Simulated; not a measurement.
# Ca3Ni: a trial structure relaxed

Where does Ca3Ni go from the start given, Cu3Au (L1_2) type (Pm-3m, No. 221)?

Program: an electronic-structure code. Level of theory: DFT PBE, scalar-relativistic, plane waves, PAW. These are calculated values, not measurements.

## 1. The structure to begin with

Symmetry: Pm-3m, No. 221, cubic system. Conventional cell: a = 4.518 Å, b = 4.518 Å, c = 4.518 Å, α = 90.00°, β = 90.00°, γ = 90.00°. Around Ca (site symmetry 4/mmm) lie 8 Ca at 3.19 Å and 4 Ni at 3.19 Å. Ni (site symmetry m-3m) has 12 Ca at 3.19 Å as nearest neighbours.

As a file:

```cif
data_structure
_symmetry_space_group_name_H-M 'P 1'
_symmetry_Int_Tables_number 1
_cell_length_a 4.5182
_cell_length_b 4.5182
_cell_length_c 4.5182
_cell_angle_alpha 90.000
_cell_angle_beta 90.000
_cell_angle_gamma 90.000
_cell_volume 92.23
loop_
_atom_site_label
_atom_site_type_symbol
_atom_site_fract_x
_atom_site_fract_y
_atom_site_fract_z
_atom_site_occupancy
Ca1 Ca 0.00000 0.50000 0.50000 1
Ca2 Ca 0.50000 0.00000 0.50000 1
Ca3 Ca 0.50000 0.50000 0.00000 1
Ni1 Ni 0.00000 0.00000 0.00000 1
```

This is candidate A: Cu3Au (L1_2) type (Pm-3m, No. 221).

## 2. Quick check of gap, pressure and forces (candidate A)

input.yaml reads:

```yaml
crystal:
  lattice:
    - [4.5181561344, 0.0, 0.0]
    - [0.0, 4.5181561344, 0.0]
    - [0.0, 0.0, 4.5181561344]
  atoms:
    - { symbol: Ca, position: [0.0, 0.5, 0.5] }
    - { symbol: Ca, position: [0.5, 0.0, 0.5] }
    - { symbol: Ca, position: [0.5, 0.5, 0.0] }
    - { symbol: Ni, position: [0.0, 0.0, 0.0], spin: 2.0 }
basis:
  ecutwfc: 420
kpoints:
  mp_grid: { grid: [4, 4, 4] }
hamiltonian:
  xc: pbe
scf:
  occupations: { method: gaussian, width: 0.1 }
  lower_state_search: "off"
output:
  forces: true
  stress: true
  eigenvalues: true
  populations: true
magnetization:
  spin_polarized: true
```

Run with:

```console
$ dft run input.yaml --threads 1 --pin off --max-ram 2560MiB --backend cpu --events-out ev --progress --plain --runs-dir out
```

Standard output, shortened:

```text
[...]
SCF converged after 25 iterations
Magnetization: 0.0000 μB (24.0000 up, 24.0000 down)
Absolute magnetization: 0.0000 μB (∫|ρ↑−ρ↓|, with the PAW one-centre terms)
Spin contamination: 0.0000 ħ² per cell (⟨S²⟩ above its minimum at these occupations)
Per-site moments (μB) at R_I (Å): [(1.4791215705659707e-6, 1.3178627719512084), (1.4791215706175654e-6, 1.3178627719512084), (1.4791215707305543e-6, 1.3178627719512084), (2.866396980131652e-6, 1.3178627719512084)]
Free energy (F): -11288.819745 eV
[...]
E sigma→0 (E₀):  -11288.809350 eV
Entropy (-TS):   -0.020789 eV (-5.197 meV/atom)
Fermi energy:    9.627651 eV
[...]
--- Forces (eV/Å), atoms counted from 1 ---
  atom   1  Ca     0.00000000     0.00000000    -0.00000000
  atom   2  Ca     0.00000000    -0.00000000    -0.00000000
  atom   3  Ca     0.00000000    -0.00000000    -0.00000000
  atom   4  Ni    -0.00000000     0.00000000     0.00000000
[...]
--- Stress (GPa, compression-positive) ---
        8.676983       0.000000       0.000000
        0.000000       8.676983       0.000000
        0.000000       0.000000       8.676983
  P = ⅓ Tr σ = 8.6770 GPa (86.770 kbar)
--- Band table (eV; the first three rows and the last of 20) ---
[...]
--- Löwdin populations: 4 sites ---
  site symbol       q [e]    m [muB]
     0     Ca      9.1600     0.0000
     1     Ca      9.1600     0.0000
     2     Ca      9.1600     0.0000
     3     Ni     18.6208     0.0000
  spilling = 0.039570 (of n_electrons = 48.000000)
```

Wall time 8.3 s (1 thread of Intel Xeon Platinum 8259CL at 2.50GHz (Skylake/Cascade Lake), shared host); peak memory 0.41 GiB.

By site:

| atom | Löwdin electrons |
| --- | --- |
| Ca1 | 9.16 |
| Ca2 | 9.16 |
| Ca3 | 9.16 |
| Ni4 | 18.62 |

The Löwdin counts miss 1.90 of the 48 electrons, which the atomic orbitals do not span, so they are no charges.

Read-out: pressure 8.7 GPa, largest force 0.00 eV/Å, gap on this mesh none (metal). With stress or forces this large, a rough relaxation on a coarse mesh goes ahead of the careful one.

## 3. A loose first relaxation (candidate A)

Changes to input.yaml since step 2:

```diff
@@ -9,3 +9,3 @@
     - { symbol: Ca, position: [0.5, 0.5, 0.0] }
-    - { symbol: Ni, position: [0.0, 0.0, 0.0], spin: 2.0 }
+    - { symbol: Ni, position: [0.0, 0.0, 0.0] }
 basis:
@@ -23,4 +23,6 @@
   eigenvalues: true
-  populations: true
-magnetization:
-  spin_polarized: true
+relax:
+  adjacent_minimum: "off"
+  f_tol: 0.04
+  max_steps: 70
+  cell: { stress_tol: 0.4 }
```

Run with:

```console
$ dft run input.yaml --threads 1 --pin off --max-ram 2560MiB --backend cpu --events-out ev --progress --plain --runs-dir out
```

Standard output:

```text
Warning: RAYON_NUM_THREADS=1 ignored (pool sized by the plan → 1); use --threads N
Engine: dft, x86_64-unknown-linux-gnu
Pseudopotentials: kind: paw
Pseudopotential: Ca, paw, valence charge 10, recommended cutoff 420 eV (normal), Ca.paw
Pseudopotential: Ni, paw, valence charge 18, recommended cutoff 420 eV (normal), Ni.paw
Functional definition: PBE
  parameter kappa = 0.804
  parameter beta = 0.06672455060314922
  exchange = pbe_x(kappa = kappa, mu = beta*pi^2/3)
  correlation = pbe_c(beta = beta)
Crystal: 4 atoms, lattice volume = 92.232 Å³
Basis set: ecut = 420 eV, 1839 PW (Γ), exchange–correlation on 64×64×64 points (8 copies of the dense FFT grid, shifted against one another)
Bands: 29, of which v1, the nominal top of the filled ones, is band 24 counted from 1 (23 counted from 0)
Symmetry: 48 space group operations
Space group: Pm-3m (ITA 221), of the structure as read, at distance tolerance 4.5e-5 Å
k-points: 10 of 64
Non-local potential: Ca, projectors of the file, l = 0: 3, l = 1: 2, l = 2: 2
Non-local potential: Ni, projectors of the file, l = 0: 3, l = 1: 2, l = 2: 3, l = 3: 1
PAW form: soft (Blöchl's): semilocal exchange-correlation on the pseudo side does not see the compensation charge
PAW one-centre angular grid: Ca, 110 points (default); XC on 64 Gauss nodes
PAW one-centre angular grid: Ni, 590 points (default); XC on 64 Gauss nodes
Initial density: superposition of atomic densities (neutral atoms: chi_scale 0, normalization atom), corrected by the library's trained network
Initial wavefunctions: pseudopotential atomic-orbital guess
Functional: x = pbe(κ = 0.804, μ = 0.2195149727645171), c = pbe(β = 0.06672455060314922)
SCF iter   1: F=—  HF=-11288.842456 eV  |F-HF|=—  |Δ(HF+E_count)|=         —  Δρ=2.11e-2  dr2=4.36e-1  ethr=1.77e-3  ⟨swp⟩=7.0  Hψ=1289  notcnv=0
preconditioner: auto → Kerker (q_TF=auto, 2.447 Å⁻¹)  [metal: Δε(μ)=0.078 eV  Ē_g=2.554 eV  σ=0.100 eV  W_gap=0.39  n_scr=26 (ndim 8)  ℏωp=15.5 eV  f_vac=0.000  D(μ)=5.84/eV (n_scr^D=56)]
SCF iter   2: F=—  HF=-11288.824639 eV  |F-HF|=—  |Δ(HF+E_count)|=   1.78e-2  Δρ=8.12e-3  dr2=8.28e-2  ethr=9.07e-4  ⟨swp⟩=1.7  Hψ=384  notcnv=0
SCF iter   3: F=—  HF=-11288.819812 eV  |F-HF|=—  |Δ(HF+E_count)|=   4.83e-3  Δρ=1.61e-3  dr2=3.81e-3  ethr=1.73e-4  ⟨swp⟩=1.0  Hψ=287  notcnv=0
SCF iter   4: F=—  HF=-11288.819736 eV  |F-HF|=—  |Δ(HF+E_count)|=   7.54e-5  Δρ=4.01e-4  dr2=1.11e-4  ethr=7.94e-6  ⟨swp⟩=1.6  Hψ=304  notcnv=0
SCF iter   5: F=—  HF=-11288.819748 eV  |F-HF|=—  |Δ(HF+E_count)|=   1.20e-5  Δρ=6.83e-5  dr2=5.77e-6  ethr=2.30e-7  ⟨swp⟩=1.4  Hψ=291  notcnv=0
SCF iter   6: F=—  HF=-11288.819745 eV  |F-HF|=—  |Δ(HF+E_count)|=   3.45e-6  Δρ=1.98e-5  dr2=4.22e-7  ethr=1.20e-8  ⟨swp⟩=2.1  Hψ=373  notcnv=0
SCF iter   7: F=-11288.819745 eV  HF=-11288.819745 eV  |F-HF|=3.36e-8  |Δ(HF+E_count)|=   1.26e-8  Δρ=6.45e-6  dr2=5.41e-8  ethr=2.08e-10  ⟨swp⟩=5.9  Hψ=1361  notcnv=0
SCF 1 converged in 7 iterations: F = -11288.819745 eV  dr2 = 5.41e-8
relax step   1: F+E_penalty+E_count = -11288.81974478 eV  Δ(F+E_penalty+E_count) = +0.000e0 eV  max|allowed force component| = 2.702e-29 eV/Å  Δτ_max = 0.0000 Å  P = +8.677 GPa  Ω = 92.232 Å³  (7 SCF iters, dr2 threshold 1.00e-7 eV, accepted)
Crystal: 4 atoms, lattice volume = 106.390 Å³
Basis set: ecut = 420 eV, 2103 PW (Γ), exchange–correlation on 64×64×64 points (8 copies of the dense FFT grid, shifted against one another)
Initial density: handed on by an earlier stage of this run
Initial wavefunctions: those handed on with the density
SCF iter   1: F=—  HF=-11289.437083 eV  |F-HF|=—  |Δ(HF+E_count)|=         —  Δρ=4.59e-2  dr2=2.27e0  ethr=3.10e-3  ⟨swp⟩=9.4  Hψ=1332  notcnv=0
preconditioner: auto → Kerker (q_TF=auto, 2.389 Å⁻¹)  [metal: Δε(μ)=0.069 eV  Ē_g=2.735 eV  σ=0.100 eV  W_gap=0.34  n_scr=26 (ndim 8)  ℏωp=14.4 eV  f_vac=0.000  D(μ)=5.35/eV (n_scr^D=56)]
SCF iter   2: F=—  HF=-11289.297870 eV  |F-HF|=—  |Δ(HF+E_count)|=   1.39e-1  Δρ=4.28e-3  dr2=3.90e-2  ethr=3.10e-3  ⟨swp⟩=2.1  Hψ=428  notcnv=0  defer=2
preconditioner: auto → Resta (q_TF=auto, 2.389 Å⁻¹)  ε∞=34.7  [insulator: Δε(μ)=0.189 eV  Ē_g=2.480 eV  σ=0.100 eV  W_gap=0.78  n_scr=26 (ndim 8)  ℏωp=14.4 eV  f_vac=0.000  D(μ)=4.20/eV (n_scr^D=32)  ε∞_Penn≈34.7]
SCF iter   3: F=—  HF=-11289.287227 eV  |F-HF|=—  |Δ(HF+E_count)|=   1.06e-2  Δρ=2.47e-3  dr2=1.45e-2  ethr=8.13e-5  ⟨swp⟩=2.0  Hψ=507  notcnv=0  defer=3
SCF iter   4: F=—  HF=-11289.286850 eV  |F-HF|=—  |Δ(HF+E_count)|=   3.78e-4  Δρ=1.79e-3  dr2=2.06e-3  ethr=3.03e-5  ⟨swp⟩=1.8  Hψ=339  notcnv=0  defer=3
SCF iter   5: F=—  HF=-11289.286989 eV  |F-HF|=—  |Δ(HF+E_count)|=   1.40e-4  Δρ=7.81e-4  dr2=6.70e-4  ethr=4.29e-6  ⟨swp⟩=2.0  Hψ=373  notcnv=0  defer=3
SCF iter   6: F=—  HF=-11289.286969 eV  |F-HF|=—  |Δ(HF+E_count)|=   1.99e-5  Δρ=2.52e-4  dr2=7.38e-5  ethr=1.40e-6  ⟨swp⟩=1.0  Hψ=287  notcnv=0  defer=3
SCF iter   7: F=—  HF=-11289.286807 eV  |F-HF|=—  |Δ(HF+E_count)|=   1.62e-4  Δρ=4.53e-5  dr2=2.12e-6  ethr=1.54e-7  ⟨swp⟩=1.6  Hψ=312  notcnv=0  defer=3
SCF iter   8: F=-11289.286807 eV  HF=-11289.286807 eV  |F-HF|=2.15e-7  |Δ(HF+E_count)|=   1.84e-7  Δρ=1.76e-5  dr2=3.00e-7  ethr=8.33e-10  ⟨swp⟩=7.2  Hψ=1231  notcnv=0
SCF 2 converged in 8 iterations: F = -11289.286807 eV  dr2 = 3.00e-7
relax step   2: F+E_penalty+E_count = -11289.28680723 eV  Δ(F+E_penalty+E_count) = -4.671e-1 eV  max|allowed force component| = 4.437e-29 eV/Å  Δτ_max = 0.0000 Å  P = +2.496 GPa  Ω = 106.390 Å³  energy of the carried Pulay correction = -8.917e-4 eV  (8 SCF iters, dr2 threshold 4.00e-7 eV, accepted)
Crystal: 4 atoms, lattice volume = 113.407 Å³
Basis set: ecut = 420 eV, 2205 PW (Γ), exchange–correlation on 64×64×64 points (8 copies of the dense FFT grid, shifted against one another)
iter 1 solved again at ethr=1.10e-3 eV; its pass at ethr=3.10e-3 eV (dr2=5.27e-1 eV) is discarded
SCF iter   1: F=—  HF=-11289.380543 eV  |F-HF|=—  |Δ(HF+E_count)|=         —  Δρ=2.16e-2  dr2=5.60e-1  ethr=1.10e-3  ⟨swp⟩=1.0  Hψ=1625  notcnv=0
preconditioner: auto → Kerker (q_TF=auto, 2.364 Å⁻¹)  [metal: Δε(μ)=0.098 eV  Ē_g=2.462 eV  σ=0.100 eV  W_gap=0.47  n_scr=26 (ndim 8)  ℏωp=13.9 eV  f_vac=0.000  D(μ)=4.99/eV (n_scr^D=32)]
SCF iter   2: F=—  HF=-11289.352533 eV  |F-HF|=—  |Δ(HF+E_count)|=   2.80e-2  Δρ=3.80e-3  dr2=3.39e-2  ethr=1.10e-3  ⟨swp⟩=1.9  Hψ=317  notcnv=0
preconditioner: auto → Resta (q_TF=auto, 2.364 Å⁻¹)  ε∞=35.7  [insulator: Δε(μ)=0.142 eV  Ē_g=2.369 eV  σ=0.100 eV  W_gap=0.64  n_scr=26 (ndim 8)  ℏωp=13.9 eV  f_vac=0.000  D(μ)=4.55/eV (n_scr^D=32)  ε∞_Penn≈35.7]
SCF iter   3: F=—  HF=-11289.349450 eV  |F-HF|=—  |Δ(HF+E_count)|=   3.08e-3  Δρ=8.38e-4  dr2=1.97e-3  ethr=7.06e-5  ⟨swp⟩=2.0  Hψ=332  notcnv=0
SCF iter   4: F=—  HF=-11289.349487 eV  |F-HF|=—  |Δ(HF+E_count)|=   3.78e-5  Δρ=5.73e-4  dr2=2.84e-4  ethr=4.11e-6  ⟨swp⟩=1.9  Hψ=373  notcnv=0
SCF iter   5: F=—  HF=-11289.349326 eV  |F-HF|=—  |Δ(HF+E_count)|=   1.61e-4  Δρ=8.89e-5  dr2=2.22e-5  ethr=5.92e-7  ⟨swp⟩=2.0  Hψ=411  notcnv=0
SCF iter   6: F=—  HF=-11289.349324 eV  |F-HF|=—  |Δ(HF+E_count)|=   1.72e-6  Δρ=3.77e-5  dr2=1.48e-6  ethr=4.62e-8  ⟨swp⟩=1.9  Hψ=388  notcnv=0
SCF iter   7: F=-11289.349324 eV  HF=-11289.349324 eV  |F-HF|=1.20e-7  |Δ(HF+E_count)|=   4.76e-8  Δρ=1.08e-5  dr2=1.38e-7  ethr=8.33e-10  ⟨swp⟩=6.5  Hψ=1296  notcnv=0
SCF 3 converged in 7 iterations: F = -11289.349324 eV  dr2 = 1.38e-7
relax step   3: F+E_penalty+E_count = -11289.34932410 eV  Δ(F+E_penalty+E_count) = -6.252e-2 eV  max|allowed force component| = 1.068e-29 eV/Å  Δτ_max = 0.0000 Å  P = +0.454 GPa  Ω = 113.407 Å³  energy of the carried Pulay correction = -1.289e-3 eV  (7 SCF iters, dr2 threshold 4.00e-7 eV, accepted)
Crystal: 4 atoms, lattice volume = 115.095 Å³
Basis set: ecut = 420 eV, 2301 PW (Γ), exchange–correlation on 64×64×64 points (8 copies of the dense FFT grid, shifted against one another)
iter 1 solved again at ethr=6.44e-5 eV; its pass at ethr=3.10e-3 eV (dr2=3.09e-2 eV) is discarded
SCF iter   1: F=—  HF=-11289.353505 eV  |F-HF|=—  |Δ(HF+E_count)|=         —  Δρ=5.12e-3  dr2=3.23e-2  ethr=6.44e-5  ⟨swp⟩=1.0  Hψ=1585  notcnv=0
preconditioner: auto → Resta (q_TF=auto, 2.358 Å⁻¹)  ε∞=36.0  [insulator: Δε(μ)=0.140 eV  Ē_g=2.340 eV  σ=0.100 eV  W_gap=0.63  n_scr=26 (ndim 8)  ℏωp=13.8 eV  f_vac=0.000  D(μ)=4.66/eV (n_scr^D=32)  ε∞_Penn≈36.0]
SCF iter   2: F=—  HF=-11289.352085 eV  |F-HF|=—  |Δ(HF+E_count)|=   1.42e-3  Δρ=1.36e-3  dr2=3.22e-3  ethr=6.44e-5  ⟨swp⟩=1.0  Hψ=290  notcnv=0
SCF iter   3: F=—  HF=-11289.351899 eV  |F-HF|=—  |Δ(HF+E_count)|=   1.86e-4  Δρ=1.97e-4  dr2=8.35e-5  ethr=6.71e-6  ⟨swp⟩=1.1  Hψ=291  notcnv=0
SCF iter   4: F=—  HF=-11289.351755 eV  |F-HF|=—  |Δ(HF+E_count)|=   1.44e-4  Δρ=1.64e-4  dr2=2.19e-5  ethr=1.74e-7  ⟨swp⟩=2.0  Hψ=403  notcnv=0
SCF iter   5: F=—  HF=-11289.351755 eV  |F-HF|=—  |Δ(HF+E_count)|=   1.86e-7  Δρ=2.22e-5  dr2=9.42e-7  ethr=4.55e-8  ⟨swp⟩=2.0  Hψ=367  notcnv=0
SCF iter   6: F=-11289.351755 eV  HF=-11289.351755 eV  |F-HF|=3.43e-8  |Δ(HF+E_count)|=   7.19e-9  Δρ=6.20e-6  dr2=8.99e-8  ethr=8.33e-10  ⟨swp⟩=6.2  Hψ=1275  notcnv=0
SCF 4 converged in 6 iterations: F = -11289.351755 eV  dr2 = 8.99e-8
relax step   4: F+E_penalty+E_count = -11289.35175528 eV  Δ(F+E_penalty+E_count) = -2.431e-3 eV  max|allowed force component| = 6.738e-30 eV/Å  Δτ_max = 0.0000 Å  P = +0.028 GPa  Ω = 115.095 Å³  energy of the carried Pulay correction = -1.380e-3 eV  (6 SCF iters, dr2 threshold 4.00e-7 eV, accepted)
Basis set: ecut = 420 eV, 2301 PW (Γ), exchange–correlation on 72×72×72 points (8 copies of the dense FFT grid, shifted against one another)
Initial wavefunctions: pseudopotential atomic-orbital guess (no wavefunctions were taken with the density)
iter 1 solved again at ethr=4.30e-6 eV; its pass at ethr=3.10e-3 eV (dr2=2.07e-3 eV) is discarded
SCF iter   1: F=—  HF=-11289.349223 eV  |F-HF|=—  |Δ(HF+E_count)|=         —  Δρ=1.14e-3  dr2=4.45e-5  ethr=4.30e-6  ⟨swp⟩=2.3  Hψ=1908  notcnv=0
preconditioner: auto → Resta (q_TF=auto, 2.358 Å⁻¹)  ε∞=36.8  [insulator: Δε(μ)=0.157 eV  Ē_g=2.313 eV  σ=0.100 eV  W_gap=0.69  n_scr=26 (ndim 8)  ℏωp=13.8 eV  f_vac=0.000  D(μ)=4.60/eV (n_scr^D=32)  ε∞_Penn≈36.8]
SCF iter   2: F=—  HF=-11289.356109 eV  |F-HF|=—  |Δ(HF+E_count)|=   6.89e-3  Δρ=6.96e-4  dr2=1.34e-4  ethr=9.28e-8  ⟨swp⟩=2.0  Hψ=530  notcnv=0
SCF iter   3: F=—  HF=-11289.358247 eV  |F-HF|=—  |Δ(HF+E_count)|=   2.14e-3  Δρ=2.22e-4  dr2=2.26e-5  ethr=9.28e-8  ⟨swp⟩=2.1  Hψ=360  notcnv=0
SCF iter   4: F=—  HF=-11289.358430 eV  |F-HF|=—  |Δ(HF+E_count)|=   1.82e-4  Δρ=2.45e-5  dr2=8.86e-7  ethr=4.70e-8  ⟨swp⟩=2.0  Hψ=342  notcnv=0
SCF iter   5: F=—  HF=-11289.358429 eV  |F-HF|=—  |Δ(HF+E_count)|=   3.30e-7  Δρ=9.72e-6  dr2=1.05e-7  ethr=1.85e-9  ⟨swp⟩=1.8  Hψ=305  notcnv=0
SCF iter   6: F=—  HF=-11289.358429 eV  |F-HF|=—  |Δ(HF+E_count)|=   4.41e-9  Δρ=1.61e-6  dr2=2.56e-9  ethr=2.18e-10  ⟨swp⟩=1.0  Hψ=290  notcnv=0
SCF iter   7: F=-11289.358429 eV  HF=-11289.358429 eV  |F-HF|=1.20e-10  |Δ(HF+E_count)|=  4.06e-10  Δρ=3.76e-7  dr2=1.36e-10  ethr=5.33e-12  ⟨swp⟩=4.0  Hψ=857  notcnv=0
SCF 5 converged in 7 iterations: F = -11289.358429 eV  dr2 = 1.36e-10
relax step   5: F+E_penalty+E_count = -11289.35842930 eV  Δ(F+E_penalty+E_count) = -6.674e-3 eV  max|allowed force component| = 6.360e-30 eV/Å  Δτ_max = 0.0000 Å  P = +0.185 GPa  Ω = 115.095 Å³  stress off target by 1.85e-1 GPa  SCF on the basis re-selected at this cell (its energy is not comparable with the rows above)  (7 SCF iters)
basis re-selected at this cell: Δ(F+E_penalty+E_count) = -6.674e-3 eV, ΔP = +0.157 GPa vs the last step (what re-selecting the basis moved, of the pressure what is left beyond the Pulay correction that the steps carried, after the strain that the cell walked since its last selection, with what the two solves' SCF thresholds leave and, on support functions, any second-order correction that the steps lacked; it is no measure of the basis error at this ecutwfc). The dense FFT grid was sized anew with the basis: this SCF ran on 36×36×36 points, the steps before it on 32×32×32, so part of this shift can come from that change (see relax.cell in the input reference). This SCF's stress stands 1.85e-1 GPa from its target on what of the cell is left free (relax.cell.stress_tol is 4.00e-1 GPa) and its largest allowed force component is 6.36e-30 eV/Å (relax.f_tol is 4.00e-2 eV/Å): within both
SCF converged after 7 iterations
Free energy (F): -11289.358429 eV
Harris-Foulkes:  -11289.358429 eV  (|F-HF|=1.20e-10)
Internal energy: -11289.335418 eV  (E = F + TS)
E sigma→0 (E₀):  -11289.346923 eV
Entropy (-TS):   -0.023012 eV (-5.753 meV/atom)
Fermi energy:    7.244476 eV
--- Per-component energies (eV) ---
  E_band       = -903.463688
  E_kinetic    = 1115.476423
  E_local      = -7428.726754  (includes V_loc(G=0)·N_el)
  E_nonlocal   = 835.347353
  E_hartree    = 2962.627957
  E_xc         = -492.670904
  E_vxc        = -617.636332  (∫ρ·V_xc dr)
  E_paw        = -4212.317641  (= ΣΔE_a)
  E_vpaw       = -733.181824  (= ΣTr[D̂ρ^β])
  E_aug_tail   = 0.000504  (compensation charges beyond the density's cutoff)
  E_ewald      = -4069.072355
  E_smearing   = -0.023012  (= −TS)
  E_closure    = 0.000000  (closes the sum)
  Σ components = -11289.358429   (vs F -11289.358429, Δ=0.00e0)
--- Forces (eV/Å), atoms counted from 1 ---
  atom   1  Ca     0.00000000     0.00000000    -0.00000000
  atom   2  Ca    -0.00000000     0.00000000    -0.00000000
  atom   3  Ca     0.00000000     0.00000000     0.00000000
  atom   4  Ni    -0.00000000    -0.00000000    -0.00000000
  max |Σ_I F_I| component: 8.22e-30 eV/Å
--- Stress (GPa, compression-positive) ---
        0.185358       0.000000       0.000000
        0.000000       0.185358      -0.000000
        0.000000      -0.000000       0.185358
  P = ⅓ Tr σ = 0.1854 GPa (1.854 kbar)
--- Band table (eV; the first three rows and the last of 10) ---
  k-point 0: bands = ["-94.9222", "-55.3356", "-55.3356", "-55.3356", "-34.2032", "-34.1316", "-34.1316", "-15.3721", "-15.3721", "-15.3721", "-15.1344", "-15.1344", "-15.1344", "-15.0459", "-15.0459", "-15.0459", "2.5876", "5.9255", "5.9855", "5.9855", "6.3022", "6.3022", "6.3022", "8.4385", "8.4385", "8.5219", "8.5219", "8.5219", "9.1061"]
  k-point 1: bands = ["-94.9222", "-55.3356", "-55.3356", "-55.3356", "-34.1940", "-34.1407", "-34.1315", "-15.3468", "-15.3468", "-15.3299", "-15.1446", "-15.1446", "-15.1377", "-15.0984", "-15.0618", "-15.0618", "3.0429", "5.6582", "6.1027", "6.2466", "6.3455", "6.3460", "6.3460", "7.4112", "8.3025", "8.3025", "8.5719", "8.7321", "9.1516"]
  k-point 2: bands = ["-94.9222", "-55.3356", "-55.3356", "-55.3356", "-34.1793", "-34.1554", "-34.1314", "-15.3141", "-15.3141", "-15.2358", "-15.2030", "-15.1645", "-15.1645", "-15.1411", "-15.0755", "-15.0755", "4.0775", "4.5322", "6.2151", "6.3900", "6.3968", "6.3968", "6.5561", "7.1500", "8.0804", "8.0804", "8.6338", "9.2654", "9.2837"]
  k-point 9: bands = ["-94.9222", "-55.3356", "-55.3356", "-55.3356", "-34.1550", "-34.1550", "-34.1550", "-15.5228", "-15.3112", "-15.3112", "-15.3112", "-15.0855", "-15.0855", "-15.0268", "-15.0268", "-15.0268", "5.1217", "5.8972", "5.8972", "5.8972", "6.5443", "6.5443", "7.5600", "7.5600", "7.5600", "7.6255", "7.6255", "7.6255", "7.7110"]
--- Relaxed structure (4 steps of the walk, 4 accepted, 1 SCFs on fresh bases) ---
  F+E_penalty+E_count = -11289.35842930 eV   max|allowed force component| = 6.360e-30 eV/Å   (the final SCF, on the basis selected at the relaxed cell)
  cell:  # Å, volume = 115.0947 Å³
    - [4.864279011369111, 1.223767985496056e-34, -1.925929944387236e-33]
    - [1.223767985496056e-34, 4.864279011369111, 6.419766481290786e-35]
    - [-8.9876730738071e-34, 6.419766481290786e-35, 4.864279011369111]
  atoms:
    - { symbol: Ca, position: [1.734474988569022e-39, 0.5, 0.5] }
    - { symbol: Ca, position: [0.5, 1.355058557716044e-39, 0.5] }
    - { symbol: Ca, position: [0.5, 0.5, 1.4092609610064853e-39] }
    - { symbol: Ni, position: [6.937900157254043e-39, -3.794164209078089e-40, -7.588328256620602e-40] }
```

Wall time 15 s (1 thread of Intel Xeon Platinum 8259CL at 2.50GHz (Skylake/Cascade Lake), shared host); peak memory 0.42 GiB.

Relaxation path:

```csv
step,E - E(step 1) (eV/cell),largest force component (eV/Å),pressure (GPa),volume (Å³)
1,0.0000,0.0000,8.68,92.23
2,-0.4671,0.0000,2.50,106.39
3,-0.5296,0.0000,0.45,113.41
4,-0.5320,0.0000,0.03,115.09
5,-0.5387,0.0000,0.19,115.09
```

Step 1 is the start. Step 5 repeats the geometry before it on a plane-wave basis chosen anew for that cell, so its energy need not be comparable with the rows above.

|  | before | after | change |
| --- | --- | --- | --- |
| a (Å) | 4.518 | 4.864 | +7.7 % |
| b (Å) | 4.518 | 4.864 | +7.7 % |
| c (Å) | 4.518 | 4.864 | +7.7 % |
| volume (Å³/atom) | 23.06 | 28.77 | +24.8 % |
| shortest distance (Å) | 3.195 | 3.440 | +7.7 % |
| space group (0.01 Å) | Pm-3m | Pm-3m | same |

The run keeps the 48 symmetry operations of the start, so it could not have lowered the symmetry.

[end of part 1 of 2]
